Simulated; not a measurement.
**HfGe: single point with PBE**

Crystal: HfGe.

```xyz
2
Lattice="3.2197 0.0000 0.0000 0.0000 3.2197 0.0000 0.0000 0.0000 4.1084" Properties=species:S:1:pos:R:3 pbc="T T T"
Hf    1.6098    1.6098    0.0000
Ge    0.0000    0.0000    0.0000
```

The cell was built by a generator and needn't be a form met in nature.

The cell isn't the ideal one: as made, not relaxed: random cell by space group and Wyckoff sites (P4/mmm, No. 123).

```
Program             : unnamed code
Task                : single point
Functional          : PBE
Potentials or basis : built-in PAW
Cutoff              : 420 eV (not typed: the program's choice for these potentials)
k mesh              : 8 × 8 × 7
Occupations         : fermi-dirac, width 0.05 eV
Spin                : no spin polarisation
```

```
Pressure               : 61.1 GPa
Band gap on the k mesh : none (metal or under the smearing width)
```

Stress tensor (GPa, compression positive):
```
92.57  0.00  0.00
 0.00 92.57  0.00
 0.00  0.00 -1.76
```

Levels at points of the mesh, in eV from the Fermi level:
```tsv
k point	band 17	band 18	band 19	band 20	band 21	band 22	band 23	band 24
(0.00, 0.00, 0.00)	-10.84	-1.55	-1.44	0.04	3.47	3.47	3.54	4.23
(0.00, -0.50, 0.00)	-6.72	-5.56	-1.97	-1.97	-0.03	3.92	5.60	5.62
(-0.50, -0.50, 0.00)	-8.77	-0.46	-0.46	0.76	0.76	1.01	2.79	6.54
```

It took 1.9 s on 2 threads of Arm Neoverse V1, on a shared host, peak memory 0.36 GiB.

Caveat: the pressure on the cell as given is tens of GPa. The run has no spin-orbit coupling, so splittings on Hf are missing.
